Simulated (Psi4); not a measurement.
**GeH3S (SMILES [SH][GeH2]) at UB3LYP/def2-SVP (sweep point 4)**

What is the vertical ionisation energy of GeH3S at UB3LYP/def2-SVP (sweep point 4)? 

The calculation is run with Psi4 1.11.

### Step 1. The molecule

GeH3S has 5 atoms, charge 0, and is taken as a doublet. As SMILES, `[SH][GeH2]`. The coordinates come from a PBE0-D4/def2-TZVP relaxation. This is one conformer, not always the lowest.

Bond lengths: S1–Ge2 2.220 Å, S1–H3 1.343 Å, Ge2–H4 1.550 Å, Ge2–H5 1.545 Å. Angles: S1–Ge2–H4 109.5°, S1–Ge2–H5 104.6°, Ge2–S1–H3 94.4°, H4–Ge2–H5 110.8°.

### Step 2. A single-point energy at UB3LYP/def2-SVP (sweep point 4)

calc.py reads:

```python
import psi4

psi4.set_memory(1600000000)
psi4.set_num_threads(1)
psi4.set_output_file('output.dat', False)

m = psi4.geometry("""
0 2
S      1.138600    -0.803200     0.659500
Ge    -0.389500     0.679300     0.030100
H      0.246200    -1.778900     0.894600
H     -1.364100     0.019600    -0.978800
H      0.418600     1.809400    -0.646900
symmetry c1
""")

options = {'basis': 'def2-SVP', 'reference': 'uks', 'puream': True, 'scf_type': 'pk', 'dft_radial_points': 99, 'dft_spherical_points': 590, 'maxiter': 150}
psi4.set_options(options)

E, wfn = psi4.energy('b3lyp', molecule=m, return_wfn=True)
print(f'b3lyp energy: {E:.10f} Eh')
```

The run is started by

```bash
python calc.py
```

output.dat:

```text
[...]
  Running in c1 symmetry.
[...]
  Nuclear repulsion =  162.595028682439732
[...]
  Multiplicity = 2
[...]
  Nalpha       = 26
  Nbeta        = 25
[...]
    Number of basis functions: 65
[...]
   @UKS iter   1: -2475.04471700716340   -1.80209e+00   3.75503e-02 DIIS/ADIIS
[...]
   @UKS iter  11: -2476.65277558714115   -6.08406e-09   4.21089e-07 DIIS
[...]
   @S^2 Observed:                7.519135308E-01
[...]
    Orbital Energies [Eh]
    ---------------------
    Alpha Occupied:
       1A   -398.713210     2A    -88.850631     3A    -49.780128
       4A    -44.314991     5A    -44.313962     6A    -44.313236
       7A     -7.946349     8A     -6.229676     9A     -5.914256
      10A     -5.911977    11A     -5.907137    12A     -4.405383
      13A     -4.402728    14A     -4.400473    15A     -1.227661
      16A     -1.226009    17A     -1.224259    18A     -1.223776
      19A     -1.221994    20A     -0.738864    21A     -0.541928
      22A     -0.416789    23A     -0.353436    24A     -0.335785
      25A     -0.286802    26A     -0.208260
    Alpha Virtual:
[...]
  @UKS Final Energy: -2476.65277558714115
   => Energetics <=
    Nuclear Repulsion Energy =            162.5950286824397324
    One-Electron Energy =               -3769.9433634397728383
    Two-Electron Energy =                1215.8914029995100918
    DFT Exchange-Correlation Energy =     -85.1958438293175675
    Empirical Dispersion Energy =           0.0000000000000000
    VV10 Nonlocal Energy =                  0.0000000000000000
    Total Energy =                      -2476.6527755871411500
[...]
 Multipole Moments:
 ------------------------------------------------------------------------------------
     Multipole            Electronic (a.u.)      Nuclear  (a.u.)        Total (a.u.)
 ------------------------------------------------------------------------------------
 L = 1.  Multiply by 2.5417464519 to convert [e a0] to [Debye]
 Dipole X            :         -3.8130441            3.4401093           -0.3729348
 Dipole Y            :          4.7510679           -4.8669008           -0.1158329
 Dipole Z            :         -0.4243785            0.4043580           -0.0200205
 Magnitude           :                                                    0.3910223
[...]
```

The script printed:

```text
b3lyp energy: -2476.6527755871 Eh
```

It took 10 s on 1 thread of Intel Xeon Platinum 8488C (Sapphire Rapids), shared host; peak memory 0.68 GiB.

### Step 3. The singlet cation

geh3s.py reads:

```python
import psi4

psi4.set_memory(1600000000)
psi4.set_num_threads(1)
psi4.set_output_file('run.log', False)

geom = psi4.geometry("""
1 1
S      1.138600    -0.803200     0.659500
Ge    -0.389500     0.679300     0.030100
H      0.246200    -1.778900     0.894600
H     -1.364100     0.019600    -0.978800
H      0.418600     1.809400    -0.646900
symmetry c1
""")

options = {'puream': True, 'scf_type': 'pk', 'dft_radial_points': 99, 'dft_spherical_points': 590}
psi4.set_options(options)

e_tot = psi4.energy('b3lyp/def2-SVP')
print(f'total energy {e_tot:.8f} hartree = {e_tot * 27.211386:.5f} eV')
```

The run is started by

```bash
python geh3s.py
```

run.log:

```text
[...]
  Running in c1 symmetry.
[...]
  Nuclear repulsion =  162.595028682439732
[...]
  Multiplicity = 1
[...]
  Nalpha       = 25
  Nbeta        = 25
[...]
    Number of basis functions: 65
[...]
   @RKS iter   1: -2474.71278399806715   -1.47016e+00   3.76793e-02 DIIS/ADIIS
[...]
   @RKS iter  11: -2476.35267495010294   -4.40787e-09   3.58783e-07 DIIS
[...]
    Orbital Energies [Eh]
    ---------------------
    Doubly Occupied:
       1A   -398.994384     2A    -89.113469     3A    -50.060340
       4A    -44.596340     5A    -44.593688     6A    -44.592760
       7A     -8.207007     8A     -6.509050     9A     -6.174309
      10A     -6.172233    11A     -6.168000    12A     -4.688119
      13A     -4.680640    14A     -4.677410    15A     -1.507686
      16A     -1.507233    17A     -1.504115    18A     -1.499124
      19A     -1.498276    20A     -0.980302    21A     -0.783019
      22A     -0.649405    23A     -0.587340    24A     -0.569801
      25A     -0.516816
[...]
  @RKS Final Energy: -2476.35267495010294
   => Energetics <=
    Nuclear Repulsion Energy =            162.5950286824397324
    One-Electron Energy =               -3756.3766972299908957
    Two-Electron Energy =                1202.3677822422894224
    DFT Exchange-Correlation Energy =     -84.9387886448414235
    Empirical Dispersion Energy =           0.0000000000000000
    VV10 Nonlocal Energy =                  0.0000000000000000
    Total Energy =                      -2476.3526749501033919
[...]
 Multipole Moments:
 ------------------------------------------------------------------------------------
     Multipole            Electronic (a.u.)      Nuclear  (a.u.)        Total (a.u.)
 ------------------------------------------------------------------------------------
 L = 1.  Multiply by 2.5417464519 to convert [e a0] to [Debye]
 Dipole X            :         -4.0133552            3.4401093           -0.5732459
 Dipole Y            :          4.7492932           -4.8669008           -0.1176076
 Dipole Z            :         -0.3834727            0.4043580            0.0208853
 Magnitude           :                                                    0.5855584
[...]
```

Standard output:

```text
total energy -2476.35267495 hartree = -67384.98851 eV
```

Run time: 7.2 s. Hardware: 1 thread of Intel Xeon Platinum 8488C (Sapphire Rapids), shared host; peak memory 0.69 GiB.

### Step 4. What came out

At UB3LYP/def2-SVP (sweep point 4):

| quantity | value |
| --- | --- |
| doublet GeH3S: total energy | -2476.65278 Eh |
| doublet GeH3S: dipole moment | 0.99 D |
| doublet GeH3S: HOMO energy (highest over α and β) | -5.67 eV |
| doublet GeH3S: LUMO energy (lowest over α and β) | -3.19 eV |
| doublet GeH3S: ⟨S²⟩ | 0.752 |
| singlet cation: total energy | -2476.35267 Eh |
| singlet cation: HOMO energy | -14.06 eV |
| singlet cation: LUMO energy | -10.62 eV |
| singlet cation: HOMO–LUMO gap | 3.44 eV |
| vertical ionisation energy (to the singlet cation) | 8.166 eV |

**Reading.** The vertical ionisation energy comes to 8.17 eV (188 kcal/mol). Only the singlet of the ionised species was computed; a triplet could lie lower.
